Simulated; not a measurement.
**ZnGaC2N2: what a guessed cell relaxes into**

Where does this trial cell of ZnGaC2N2 go when cell and atoms are let free?

Method: DFT PBE, scalar-relativistic, plane waves, PAW.

**1. The starting structure**

The structure is triclinic, space group P-1 (No. 2). Conventional cell: a = 3.519 Å, b = 3.627 Å, c = 8.953 Å, α = 96.28°, β = 90.29°, γ = 113.45°. Zn (site symmetry -1) has 2 N at 2.01 Å in its first shell of neighbours. Ga (site symmetry -1) has 2 C at 1.90 Å in its first shell of neighbours. C (site symmetry 1) has 1 N at 1.17 Å and 1 Ga at 1.90 Å in its first shell of neighbours. Around N (site symmetry 1) lie 1 C at 1.17 Å and 1 Zn at 2.01 Å.

Coordinates:

```cif
data_structure
_symmetry_space_group_name_H-M 'P-1'
_symmetry_Int_Tables_number 2
_cell_length_a 3.5190
_cell_length_b 3.6270
_cell_length_c 8.9532
_cell_angle_alpha 96.280
_cell_angle_beta 90.287
_cell_angle_gamma 113.445
_cell_volume 104.06
loop_
_atom_site_label
_atom_site_type_symbol
_atom_site_symmetry_multiplicity
_atom_site_Wyckoff_symbol
_atom_site_fract_x
_atom_site_fract_y
_atom_site_fract_z
_atom_site_occupancy
Zn1 Zn 1 h 0.50000 0.50000 0.50000 1
Ga1 Ga 1 a 0.00000 0.00000 0.00000 1
C1 C 2 i 0.81315 0.81315 0.18685 1
N1 N 2 i 0.69784 0.69784 0.30216 1
```

Recipe of the guess: packed cyanide-bridged chains (P-1, No. 2). Lengths come from tabulated atomic sizes and are only a guess.

**2. The guess as it stands, on a coarse mesh**

input.yaml reads:

```yaml
crystal:
  lattice:
    - [3.51900999, 0.0, 0.0]
    - [-1.44310231, 3.3275944, 0.0]
    - [-0.04490377, -1.08693248, 8.88682847]
  atoms:
    - { symbol: Zn, position: [0.5, 0.5, 0.5] }
    - { symbol: Ga, position: [0.0, 0.0, 0.0] }
    - { symbol: C, position: [0.81314674, 0.81314674, 0.18685326] }
    - { symbol: C, position: [0.18685326, 0.18685326, 0.81314674] }
    - { symbol: "N", position: [0.69784173, 0.69784173, 0.30215827] }
    - { symbol: "N", position: [0.30215827, 0.30215827, 0.69784173] }
basis:
  ecutwfc: 420
kpoints:
  mp_grid: { grid: [6, 6, 2] }
hamiltonian:
  xc: pbe
scf:
  occupations: { method: gaussian, width: 0.1 }
  lower_state_search: "off"
output:
  forces: true
  stress: true
  eigenvalues: true
```

Started as:

```bash
dft run input.yaml --threads 1 --pin off --max-ram 2560MiB --backend cpu --events-out ev --progress --plain --runs-dir out
```

Standard output, shortened:

```text
Warning: RAYON_NUM_THREADS=1 ignored (pool sized by the plan → 1); use --threads N
[...]
Pseudopotentials: kind: paw
Pseudopotential: Zn, paw, valence charge 12, recommended cutoff 420 eV (normal), Zn.paw
Pseudopotential: Ga, paw, valence charge 13, recommended cutoff 420 eV (normal), Ga.paw
Pseudopotential: C, paw, valence charge 4, recommended cutoff 420 eV (normal), C.paw
Pseudopotential: N, paw, valence charge 5, recommended cutoff 420 eV (normal), N.paw
Functional definition: PBE
[...]
Crystal: 6 atoms, lattice volume = 104.063 Å³
Basis set: ecut = 420 eV, 2021 PW (Γ), exchange–correlation on 48×50×120 points (8 copies of the dense FFT grid, shifted against one another)
[...]
SCF converged after 9 iterations
Free energy (F): -8366.242694 eV
[...]
E sigma→0 (E₀):  -8366.236896 eV
Entropy (-TS):   -0.011596 eV (-1.933 meV/atom)
Fermi energy:    4.948532 eV
[...]
--- Forces (eV/Å), atoms counted from 1 ---
  atom   1  Zn     0.00000000     0.00000000     0.00000000
  atom   2  Ga     0.00000000     0.00000000     0.00000000
  atom   3  C      0.35240130     0.60753380    -1.69757378
  atom   4  C     -0.35240130    -0.60753380     1.69757378
  atom   5  N     -0.43239002    -0.82987328     2.22201526
  atom   6  N      0.43239002     0.82987328    -2.22201526
[...]
--- Stress (GPa, compression-positive) ---
       -4.935450      -0.277111       0.606935
       -0.277111      -4.765382       0.898583
        0.606934       0.898582       5.923095
  P = ⅓ Tr σ = -1.2592 GPa (-12.592 kbar)
--- Band table (eV; the first three rows and the last of 40) ---
[... band rows left out ...]
[...]
```

Run time: 4.9 s. Hardware: 1 thread of Intel Xeon Platinum 8488C (Sapphire Rapids), shared host; peak memory 0.48 GiB.

Read-out: pressure -1.3 GPa, largest force 2.41 eV/Å, gap on this mesh none (metal). A cheap, loose relaxation comes first.

**3. Spin check on a coarse mesh**

input.yaml reads:

```yaml
crystal:
  lattice:
    - [3.51900999, 0.0, 0.0]
    - [-1.44310231, 3.3275944, 0.0]
    - [-0.04490377, -1.08693248, 8.88682847]
  atoms:
    - { symbol: Zn, position: [0.5, 0.5, 0.5] }
    - { symbol: Ga, position: [0.0, 0.0, 0.0] }
    - { symbol: C, position: [0.81314674, 0.81314674, 0.18685326], spin: 1.0 }
    - { symbol: C, position: [0.18685326, 0.18685326, 0.81314674], spin: 1.0 }
    - { symbol: "N", position: [0.69784173, 0.69784173, 0.30215827], spin: 1.0 }
    - { symbol: "N", position: [0.30215827, 0.30215827, 0.69784173], spin: 1.0 }
basis:
  ecutwfc: 420
kpoints:
  mp_grid: { grid: [6, 6, 2] }
hamiltonian:
  xc: pbe
scf:
  occupations: { method: gaussian, width: 0.1 }
  lower_state_search: "off"
output:
  forces: true
  stress: true
  eigenvalues: true
  populations: true
magnetization:
  spin_polarized: true
```

Started as:

```bash
dft run input.yaml --threads 1 --pin off --max-ram 2560MiB --backend cpu --events-out ev --progress --plain --runs-dir out
```

Standard output, shortened:

```text
[...]
SCF converged after 18 iterations
Magnetization: -0.0000 μB (21.5000 up, 21.5000 down)
Absolute magnetization: 0.0000 μB (∫|ρ↑−ρ↓|, with the PAW one-centre terms)
Spin contamination: 0.0000 ħ² per cell (⟨S²⟩ above its minimum at these occupations)
[...]
        0.606843       0.898359       5.923899
  P = ⅓ Tr σ = -1.2590 GPa (-12.590 kbar)
--- Band table (eV; the first three rows and the last of 80) ---
[...]
--- Löwdin populations: 6 sites ---
  site symbol       q [e]    m [muB]
     0     Zn     10.9220     0.0000
     1     Ga     12.7311    -0.0000
     2      C      4.0091     0.0000
     3      C      4.0091     0.0000
     4      N      5.4205    -0.0000
     5      N      5.4205    -0.0000
  spilling = 0.011345 (of n_electrons = 43.000000)
```

Wall time 18 s (1 thread of Intel Xeon Platinum 8488C (Sapphire Rapids), shared host); peak memory 0.55 GiB.

Site by site:

```csv
atom,Löwdin electrons
Zn1,10.92
Ga2,12.73
C3,4.01
C4,4.01
N5,5.42
N6,5.42
```

The Löwdin counts miss 0.49 of the 43 electrons, which the atomic orbitals do not span, so they are no charges.

The same cell is solved with trial moments on C and N. The largest site moment that stays is 0.00 μB and the cell's total 0.00 μB. The workflow keeps spin only above 0.25 μB on a site, so the next run goes without spin.

(Continued in part 2 of 4.)
